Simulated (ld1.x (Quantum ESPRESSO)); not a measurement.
# A PAW potential for Bi, from input to tests

Do these settings give a usable potential? It is generated, then checked for transferability, scattering, ghosts and hardness.

Program: ld1.x (Quantum ESPRESSO) 7.5. Reference atom: PBE, scalar-relativistic, spherical and spin-unpolarised. All values are calculated.

**1. The atom and the settings**

The settings as typed:

| Item | Value |
| --- | --- |
| element | bismuth (Bi, Z = 83) |
| type | PAW |
| frozen core | [Kr] 4d10 4f14 |
| valence charge | 23 |
| reference configuration | 5s2 5p6 5d10 6s2 6p3 |
| partial waves | 5s (bound): rcut 1.05, rcutus 1.30 bohr; 6s (bound): rcut 1.05, rcutus 1.30 bohr; 5p (bound): rcut 1.18, rcutus 1.26 bohr; 6p (bound): rcut 1.18, rcutus 1.26 bohr; 5d (bound): rcut 1.85, rcutus 2.15 bohr; 5d channel at 1.2 Ry: rcut 1.85, rcutus 2.15 bohr |
| local potential | all-electron potential smoothed inside 2.05 bohr (lloc = -1) |
| core correction | Bessel-smoothed model core inside 1.00 bohr |
| augmentation charge | BESSEL, radius 0.75 bohr |

The outer shells as boxes (Hund's rule for the drawing; the calculation is spin-unpolarised):

```
[Kr] core
4d [↑↓][↑↓][↑↓][↑↓][↑↓]
4f [↑↓][↑↓][↑↓][↑↓][↑↓][↑↓][↑↓]
5s [↑↓]
5p [↑↓][↑↓][↑↓]
5d [↑↓][↑↓][↑↓][↑↓][↑↓]
6s [↑↓]
6p [↑ ][↑ ][↑ ]
```

An earlier all-electron run gives the scale for the radii.

All-electron outer shells of the reference configuration (PBE, scalar-relativistic, ld1.x):

| shell | level (eV) | outermost node (bohr) | outermost maximum (bohr) |
| --- | --- | --- | --- |
| 4d | -430.06 | 0.19 | 0.38 |
| 5s | -157.79 | 0.44 | 0.77 |
| 4f | -152.59 | – | 0.34 |
| 5p | -95.86 | 0.48 | 0.86 |
| 5d | -27.08 | 0.51 | 1.03 |
| 6s | -14.48 | 0.98 | 1.88 |
| 6p | -4.57 | 1.14 | 2.44 |

**2. The generation run**

Bi.in

```
 &input
   title='Bi', zed=83., rel=1, dft='PBE', iswitch=3,
   config='[Xe] 4f14 5d10 6s2 6p3',
   nld=3, rlderiv=2.35, eminld=-14.0, emaxld=5.0, deld=0.04
 /
 &inputp
   pseudotype=3, lpaw=.true., tm=.true., lloc=-1, rcloc=2.05,
   nlcc=.true., new_core_ps=.true., rcore=1.00,
   which_augfun='BESSEL', rmatch_augfun=0.75,
   file_pseudopw='Bi.UPF', file_wfcaegen='ae.wfc', file_wfcncgen='nc.wfc', file_beta='beta', file_chi='chi', file_wfcusgen='us.wfc'
 /
6
5S  1  0   2.00   0.00  1.05  1.30  0.0
6S  2  0   2.00   0.00  1.05  1.30  0.0
5P  2  1   6.00   0.00  1.18  1.26  0.0
6P  3  1   3.00   0.00  1.18  1.26  0.0
5D  3  2  10.00   0.00  1.85  2.15  0.0
5D  3  2   0.00   1.20  1.85  2.15  0.0
 &test
   configts(1)='5s2 5p6 5d10 6s2 6p3'
 /
```

The run is started by

```
$ ld1.x < Bi.in > Bi.out
```

The output, Bi.out (without the banner and most projector matrices):

```text
     Program LD1 v.7.5
     --------------------------- All-electron run ----------------------------

     Bi
     scalar relativistic calculation

     atomic number is 83.00
     dft =PBE   lsd =0 sic =0 latt =0  beta=0.20 tr2=1.0E-14
     Exchange-correlation= PBE
                           (   1   4   3   4   0   0   0)
     mesh =1283 r(mesh) = 100.09897 a.u. xmin = -7.00 dx = 0.01250
     1 Ry =  13.60569312 eV, c = 137.03599908

     n l     nl                  e(Ry)          e(Ha)          e(eV)
     1 0     1S 1( 2.00)     -6665.5073     -3332.7537    -90688.8472
     2 0     2S 1( 2.00)     -1197.5885      -598.7943    -16294.0217
     2 1     2P 1( 6.00)     -1024.1629      -512.0815    -13934.4465
     3 0     3S 1( 2.00)      -289.0843      -144.5421     -3933.1922
     3 1     3P 1( 6.00)      -239.5522      -119.7761     -3259.2741
     4 0     4S 1( 2.00)       -66.3549       -33.1775      -902.8047
     4 1     4P 1( 6.00)       -50.1307       -25.0653      -682.0624
     3 2     3D 1(10.00)      -189.8837       -94.9419     -2583.5000
     5 0     5S 1( 2.00)       -11.5973        -5.7987      -157.7897
     5 1     5P 1( 6.00)        -7.0454        -3.5227       -95.8579
     4 2     4D 1(10.00)       -31.6089       -15.8044      -430.0605
     4 3     4F 1(14.00)       -11.2154        -5.6077      -152.5933
     5 2     5D 1(10.00)        -1.9905        -0.9953       -27.0822
     6 0     6S 1( 2.00)        -1.0640        -0.5320       -14.4766
     6 1     6P 1( 3.00)        -0.3359        -0.1680        -4.5707

     final scf error:  3.7E-15 reached in  29 iterations

     Etot =  -43061.551493 Ry,  -21530.775746 Ha, -585882.255012 eV

     Ekin =   48864.622193 Ry,   24432.311096 Ha,  664837.054127 eV
     Encl = -107661.855134 Ry,  -53830.927567 Ha,-1464814.162009 eV
     Eh   =   16524.784288 Ry,    8262.392144 Ha,  224831.143949 eV
     Exc  =    -789.102840 Ry,    -394.551420 Ha,  -10736.291080 eV

     normalization and overlap integrals

     s(1S/1S) =  1.000000  <r> =   0.0158  <r2> =    0.0003  r(max) =   0.0096
     s(2S/2S) =  1.000000  <r> =   0.0665  <r2> =    0.0052  r(max) =   0.0561
     s(2P/2P) =  1.000000  <r> =   0.0605  <r2> =    0.0045  r(max) =   0.0471
     s(3S/3S) =  1.000000  <r> =   0.1716  <r2> =    0.0337  r(max) =   0.1582
     s(3P/3P) =  1.000000  <r> =   0.1737  <r2> =    0.0350  r(max) =   0.1582
     s(4S/4S) =  1.000000  <r> =   0.3770  <r2> =    0.1603  r(max) =   0.3565
     s(4P/4P) =  1.000000  <r> =   0.4026  <r2> =    0.1841  r(max) =   0.3748
     s(3D/3D) =  1.000000  <r> =   0.1575  <r2> =    0.0290  r(max) =   0.1295
     s(5S/5S) =  1.000000  <r> =   0.8309  <r2> =    0.7730  r(max) =   0.7739
     s(5P/5P) =  1.000000  <r> =   0.9481  <r2> =    1.0130  r(max) =   0.8553
     s(4D/4D) =  1.000000  <r> =   0.4225  <r2> =    0.2059  r(max) =   0.3795
     s(4F/4F) =  1.000000  <r> =   0.4410  <r2> =    0.2322  r(max) =   0.3434
     s(5D/5D) =  1.000000  <r> =   1.2346  <r2> =    1.7660  r(max) =   1.0316
     s(6S/6S) =  1.000000  <r> =   2.1725  <r2> =    5.3476  r(max) =   1.8798
     s(6P/6P) =  1.000000  <r> =   3.0603  <r2> =   10.8777  r(max) =   2.4441

     ------------------------ End of All-electron run ------------------------

     --------------------- Generating PAW atomic setup --------------------

      Generating local potential from pseudized AE potential:
      Matching radius rcloc =   2.0500

      Local pseudo, rcloc= 2.026 Estimated cut-off energy=     6.12 Ry

      Computing core charge for nlcc:

       r > 1.01 : true rho core
      Core charge pseudized with two Bessel functions
      Integrated core pseudo-charge :   7.59
      Wfc-us  5S rcutus= 1.292  Estimated cut-off energy=    33.30 Ry
      Wfc-us  6S rcutus= 1.292  Estimated cut-off energy=    66.43 Ry
      Wfc-us  5P rcutus= 1.260  Estimated cut-off energy=    52.59 Ry
      Wfc-us  6P rcutus= 1.260  Estimated cut-off energy=    88.91 Ry
      Wfc-us  5D rcutus= 2.130  Estimated cut-off energy=    26.94 Ry
      Wfc-us  5D rcutus= 2.130  Estimated cut-off energy=    22.18 Ry

     Required augmentation: BESSEL   radius:    0.750000
     Suggested rho cutoff for augmentation: 174.28 Ry

     Estimated PAW energy =-1173.553229 Ryd

     The PAW screened D coefficients
     0.17999     1.21507     0.00000     0.00000     0.00000     0.00000
     1.21507     0.16848     0.00000     0.00000     0.00000     0.00000
     0.00000     0.00000    -5.07062    -1.15632     0.00000     0.00000
     0.00000     0.00000    -1.15632    -0.43671     0.00000     0.00000
     0.00000     0.00000     0.00000     0.00000    -2.08996    -0.45611
     0.00000     0.00000     0.00000     0.00000    -0.45611     0.29385

     The PAW descreened D coefficients (US)
    -9.81462    -3.83313     0.00000     0.00000     0.00000     0.00000
    -3.83313    -2.36052     0.00000     0.00000     0.00000     0.00000
     0.00000     0.00000    -7.47700    -2.35026     0.00000     0.00000
     0.00000     0.00000    -2.35026    -0.92777     0.00000     0.00000
     0.00000     0.00000     0.00000     0.00000    10.68501     6.91762
     0.00000     0.00000     0.00000     0.00000     6.91762     3.23419

     ------------------- End of pseudopotential generation -------------------

     [... the all-electron block is printed once more ...]


     Computing logarithmic derivative in   2.33948
     Computing logarithmic derivative in   2.33948
     Computing the partial wave expansion
     R is outside the sphere for l=    0 j= 0.00
     R is outside the sphere for l=    0 j= 0.00
     R is outside the sphere for l=    1 j= 0.00
     R is outside the sphere for l=    1 j= 0.00
     R is outside the sphere for l=    2 j= 0.00
     R is outside the sphere for l=    2 j= 0.00

     ---------------------- Testing the pseudopotential ----------------------

     Bi
     scalar relativistic calculation

     atomic number is 83.00   valence charge is 23.00
     dft = SLA  PW   PBX  PBC   lsd =0 sic =0 latt =0  beta=0.20 tr2=1.0E-14
     mesh =1283 r(mesh) = 100.09897 xmin = -7.00 dx = 0.01250

     n l     nl             e AE (Ry)        e PS (Ry)    De AE-PS (Ry)
     1 0     5S   1( 2.00)      -11.59733      -11.59707       -0.00026
     2 1     5P   1( 6.00)       -7.04542       -7.04521       -0.00021
     3 2     5D   1(10.00)       -1.99050       -1.99026       -0.00025
     2 0     6S   1( 2.00)       -1.06401       -1.06397       -0.00004
     3 1     6P   1( 3.00)       -0.33594       -0.33592       -0.00002

     eps = 4.2E-15  iter = 10

     Etot =  -43061.551493 Ry,  -21530.775746 Ha, -585882.255012 eV
     Etotps = -1173.553231 Ry,    -586.776615 Ha,  -15967.005121 eV

     Ekin =     688.316697 Ry,     344.158349 Ha,    9365.025753 eV
     Encl =   -1426.428746 Ry,    -713.214373 Ha,  -19407.551785 eV
     Ehrt =     353.662850 Ry,     176.831425 Ha,    4811.828212 eV
     Ecxc =    -789.104032 Ry,    -394.552016 Ha,  -10736.307300 eV
     (Ecc =     -18.596229 Ry,      -9.298115 Ha,    -253.014588 eV)

     ---------------------- End of pseudopotential test ----------------------
```

Wall time 1.9 s (1 thread of Neoverse-V2, shared host). (Generation and the later configuration tests together.)

Partial waves on a coarse radial grid (AE all-electron, PS pseudo):

```csv
r (bohr),5s AE,5s PS,6s AE,6s PS
0.108,0.4525,0.4978,-0.1624,-0.2960
0.215,-0.2643,0.9430,0.1015,-0.5425
0.322,-0.7295,1.3003,0.2486,-0.7065
0.430,-0.0941,1.5436,-0.0072,-0.7696
0.538,0.6867,1.6576,-0.2817,-0.7309
0.645,1.1638,1.6488,-0.3981,-0.6100
0.752,1.3244,1.5396,-0.3592,-0.4345
0.860,1.2712,1.3584,-0.2175,-0.2308
0.968,1.1087,1.1413,-0.0295,-0.0243
1.075,0.9126,0.9225,0.1628,0.1675
1.182,0.7222,0.7236,0.3378,0.3388
1.290,0.5545,0.5545,0.4856,0.4856
1.398,0.4172,0.4172,0.6012,0.6012
1.505,0.3101,0.3101,0.6851,0.6851
1.612,0.2279,0.2279,0.7416,0.7416
1.720,0.1655,0.1655,0.7751,0.7751
1.828,0.1193,0.1193,0.7890,0.7890
1.935,0.0859,0.0859,0.7876,0.7876
2.042,0.0615,0.0615,0.7743,0.7743
2.150,0.0437,0.0437,0.7520,0.7520
2.258,0.0310,0.0310,0.7230,0.7230
2.365,0.0220,0.0220,0.6897,0.6897
2.472,0.0156,0.0156,0.6536,0.6536
2.580,0.0110,0.0110,0.6154,0.6154
2.688,0.0077,0.0077,0.5766,0.5766
2.795,0.0054,0.0054,0.5383,0.5383
```

[end of part 1 of 2]
